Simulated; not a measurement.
**GaP (honeycomb monolayer type, one sheet): Wannier inputs, tried as typed**

Which of these Wannier inputs for GaP (honeycomb monolayer type, one sheet) end well? Each is run as it stands.

Computed with an electronic-structure code (plane waves, PAW; the settings change from run to run, as each input shows, unless a step's input says otherwise).

### 1 The system as given

The structure is trigonal, space group P3m1 (No. 156). Conventional cell: a = 3.869 Å, b = 3.869 Å, c = 24.600 Å, α = 90.00°, β = 90.00°, γ = 120.00°. Ga (site symmetry 3m) is surrounded by 3 P at 2.25 Å. P (site symmetry 3m) is surrounded by 3 Ga at 2.25 Å.

As a file:

```
Ga P
1.0
     3.86905    0.00000    0.00000
    -1.93452    3.35069    0.00000
     0.00000    0.00000   24.60000
Ga P
1 1
Cartesian
  0.0000 2.2338 8.0639
  1.9345 1.1169 8.3361
```

The cell was relaxed beforehand with r2SCAN; those runs aren't shown. The cell holds one sheet and vacuum, and is periodic in the plane alone; ε, where given, is a mean over the whole height of the cell, so ε₂ and ε₁ − 1 scale inversely with that height and aren't the sheet's own values.

### 2 Input 1

input.yaml

```yaml
crystal:
  lattice:
    - [3.8690461541, 0.0, 0.0]
    - [-1.934523077, 3.3506922579, 0.0]
    - [0.0, 0.0, 24.6]
  atoms:
    - { symbol: Ga, position: [0.3333333333, 0.6666666667, 0.3278017598] }
    - { symbol: P, position: [0.6666666667, 0.3333333333, 0.3388649069] }
  periodic: [true, true, false]
kpoints:
  mp_grid: { grid: [6, 6, 1] }
  band_path:
    path:
      - [0, 0, 0]
      - [0.5, 0, 0]
      - [0.3333333333333, 0.3333333333333, 0]
      - [0, 0, 0]
    npoints: 10
hamiltonian:
  xc: pbe
scf:
  occupations: { method: fixed }
  n_extra_bands: 6
output:
  forces: false
  stress: false
  eigenvalues: true
  wannier:
    kmesh: [6, 6, 1]
    projections: [{ species: P, l: p, shell: 3 }]
    minimise: true
    write_hr: true
    conv_tol: 1.0e-08
    max_iter: 1000
    disentanglement: { window: [-5.82, -5.27] }
```

The run is started by

```sh
dft run input.yaml --threads 4 --pin off --max-ram 5529MiB --backend cpu --events-out ev --progress --plain --runs-dir out
```

The log of the run:

```text
Warning: RAYON_NUM_THREADS=4 ignored (pool sized by the plan → 4); use --threads N
scf.n_extra_bands = 6 over 9 filled bands (N_el = 18.0): the run solves 15 bands
Engine: dft, x86_64-unknown-linux-gnu
Pseudopotentials: kind: paw
Pseudopotential: Ga, paw, valence charge 13, recommended cutoff 420 eV (normal), Ga.paw
Pseudopotential: P, paw, valence charge 5, recommended cutoff 420 eV (normal), P.paw
Functional definition: PBE
  parameter kappa = 0.804
  parameter beta = 0.06672455060314922
  exchange = pbe_x(kappa = kappa, mu = beta*pi^2/3)
  correlation = pbe_c(beta = beta)
Crystal: 2 atoms, lattice volume = 318.914 Å³
Basis set: ecut = 420 eV, 6299 PW (Γ)
Bands: 15, of which v1, the nominal top of the filled ones, is band 9 counted from 1 (8 counted from 0)
Symmetry: 6 space group operations
Space group: P3m1 (ITA 156), of the structure as read, at distance tolerance 6.8e-5 Å
k-points: 7 of 36 (time reversal used)
Non-local potential: Ga, projectors of the file, l = 0: 2, l = 1: 2, l = 2: 3, l = 3: 1
Non-local potential: P, projectors of the file, l = 0: 2, l = 1: 2, l = 2: 2
PAW form: soft (Blöchl's): semilocal exchange-correlation on the pseudo side does not see the compensation charge
PAW one-centre angular grid: Ga, 590 points (default); XC on 64 Gauss nodes
PAW one-centre angular grid: P, 110 points (default); XC on 64 Gauss nodes
Initial density: superposition of atomic densities (neutral atoms: chi_scale 0, normalization atom), corrected by the library's trained network
Initial wavefunctions: pseudopotential atomic-orbital guess
Functional: x = pbe(κ = 0.804, μ = 0.2195149727645171), c = pbe(β = 0.06672455060314922)
SCF iter   1: F=—  HF=-4538.668193 eV  |F-HF|=—  |Δ(HF+E_count)|=         —  Δρ=1.27e-3  dr2=1.09e-2  ethr=1.77e-3  ⟨swp⟩=6.9  Hψ=642  notcnv=0  defer=25
preconditioner: auto → none  [insulator: Δε(μ)=1.643 eV  Ē_g=15.604 eV  n_scr=12 (ndim 8)  ℏωp=8.8 eV  f_vac=0.803  ε∞_Penn≈1.3]
SCF iter   2: F=—  HF=-4538.667206 eV  |F-HF|=—  |Δ(HF+E_count)|=   9.86e-4  Δρ=6.85e-4  dr2=6.26e-3  ethr=6.03e-5  ⟨swp⟩=3.9  Hψ=270  notcnv=0  defer=28
SCF iter   3: F=—  HF=-4538.666149 eV  |F-HF|=—  |Δ(HF+E_count)|=   1.06e-3  Δρ=3.01e-4  dr2=9.09e-4  ethr=3.48e-5  ⟨swp⟩=4.1  Hψ=192  notcnv=0  defer=28
SCF iter   4: F=—  HF=-4538.666212 eV  |F-HF|=—  |Δ(HF+E_count)|=   6.31e-5  Δρ=1.39e-4  dr2=9.36e-5  ethr=5.05e-6  ⟨swp⟩=3.4  Hψ=163  notcnv=0  defer=28
SCF iter   5: F=—  HF=-4538.666302 eV  |F-HF|=—  |Δ(HF+E_count)|=   8.95e-5  Δρ=5.01e-5  dr2=8.80e-6  ethr=5.20e-7  ⟨swp⟩=2.9  Hψ=204  notcnv=0  defer=28
SCF iter   6: F=—  HF=-4538.666335 eV  |F-HF|=—  |Δ(HF+E_count)|=   3.28e-5  Δρ=1.33e-5  dr2=4.14e-7  ethr=4.89e-8  ⟨swp⟩=3.3  Hψ=171  notcnv=0  defer=28
SCF iter   7: F=-4538.666337 eV  HF=-4538.666337 eV  |F-HF|=3.38e-8  |Δ(HF+E_count)|=   1.96e-6  Δρ=4.18e-6  dr2=2.76e-8  ethr=5.56e-10  ⟨swp⟩=15.9  Hψ=814  notcnv=0
SCF 1 converged in 7 iterations: F = -4538.666337 eV  dr2 = 2.76e-8
NSCF: frozen V_eff on 31 k-points
NSCF: frozen V_eff on 10 k-points
the Wannier pass solved 10 of the 36 points of its mesh, and has the states at the others by symmetry: states obtained by the crystal's operations at points that were solved too leave a residual of 9.92e-14 eV (read by the count's bands and the next), within 8.33e-6 eV
SCF converged after 7 iterations
Free energy (F): -4538.666337 eV
Harris-Foulkes:  -4538.666337 eV  (|F-HF|=3.38e-8)
Internal energy: -4538.666337 eV  (E = F + TS)
E sigma→0 (E₀):  -4538.666337 eV
Fermi energy:    -5.324235 eV
--- Per-component energies (eV) ---
  E_band       = -277.157017
  E_kinetic    = 184.896490
  E_local      = -14694.124677  (includes V_loc(G=0)·N_el)
  E_nonlocal   = 458.075717
  E_hartree    = 7154.322778
  E_xc         = -129.875641
  E_vxc        = -117.630082  (∫ρ·V_xc dr)
  E_paw        = -2557.218116  (= ΣΔE_a)
  E_vpaw       = -417.007385  (= ΣTr[D̂ρ^β])
  E_aug_tail   = -0.000115  (compensation charges beyond the density's cutoff)
  E_ewald      = 5045.257227
  E_smearing   = -0.000000  (= −TS)
  E_closure    = -0.000000  (closes the sum)
  Σ components = -4538.666337   (vs F -4538.666337, Δ=0.00e0)
--- Band table (eV; the first three rows and the last of 7) ---
  k-point 0: bands = ["-19.9804", "-19.8413", "-19.8413", "-19.7693", "-19.7693", "-16.5120", "-7.6051", "-5.9217", "-5.9217", "-3.6386", "-1.3482 (-1.3484°)", "-0.5648 (-0.5647°)", "-0.5648 (-0.5647°)", "-0.2134", "0.2431"]
  k-point 1: bands = ["-19.9654", "-19.8453", "-19.8281", "-19.7743", "-19.7683", "-16.2288", "-8.0275", "-7.1993", "-6.4099", "-2.4775", "-1.1511 (-1.1511°)", "-0.2078 (-0.2090°)", "0.1294", "0.4074", "0.5348"]
  k-point 2: bands = ["-19.9482", "-19.8445", "-19.8062", "-19.7837", "-19.7616", "-15.4447", "-10.4320", "-7.1316", "-6.4207", "-2.8475", "-1.8002", "0.2845 (0.2843°)", "1.2441", "1.8429", "2.3322"]
  k-point 6: bands = ["-19.9132", "-19.8562", "-19.8038", "-19.7838", "-19.7639", "-14.4160", "-11.6950", "-9.1395", "-5.3242", "-3.0357", "0.5305", "0.7371", "2.2721 (2.2721°)", "2.5508", "3.1031"]
  ° read free of the cell's end (the report's vacuum.weakly_bound_levels)
Error: output.wannier: at mesh point 0 (counted from 0) output.wannier.disentanglement.window holds 0 states for 3 functions, beside 0 of inner shells that are left out. Raise the window's top, and output.wannier.disentanglement.top_band where it is typed. No Wannier file is written
```

Run time: 2.4 s. Hardware: 4 threads of Intel Xeon Platinum 8488C (Sapphire Rapids), shared host; peak memory 0.56 GiB.

**Diagnosis.** It ended in an error. The outer window holds fewer states than functions. Cure: widen it.

### 3 Input 2

input.yaml, as its differences from that of step 2:

```diff
@@ -29,3 +29,3 @@
     kmesh: [6, 6, 1]
-    projections: [{ species: P, l: p, shell: 3 }]
+    projections: []
     minimise: true
@@ -34,2 +34,2 @@
     max_iter: 1000
-    disentanglement: { window: [-5.82, -5.27] }
+    disentanglement: { window: [-15.32, 8.36], frozen_window: [-11.32, -2.84] }
```

The run is started by

```sh
dft run input.yaml --threads 4 --pin off --max-ram 5529MiB --backend cpu --events-out ev --progress --plain --runs-dir out
```

The log of the run:

```text
Error: invalid value for `output.wannier.projections`: must list at least one trial orbital
```

Run time: 0.05 s. Hardware: 4 threads of Intel Xeon Platinum 8488C (Sapphire Rapids), shared host; peak memory 0.098 GiB.

**Diagnosis.** The program refused the input. No trial orbital is listed. Cure: list the trial orbitals.

### 4 How the runs ended

```tsv
input	settings	ended	fault	time
1	PBE, 3 functions, 6×6×1, window -5.82 to -5.27 eV	stopped by an error	the outer window holds fewer states than functions	2.4 s
2	PBE, 0 functions, 6×6×1, window -15.32 to 8.36 eV, frozen -11.32 to -2.84 eV	refused	no trial orbital is listed	0.05 s
```

**Reading.** 1 stopped by an error, 1 refused. No run passed without a fault or warning, so no result is quoted.
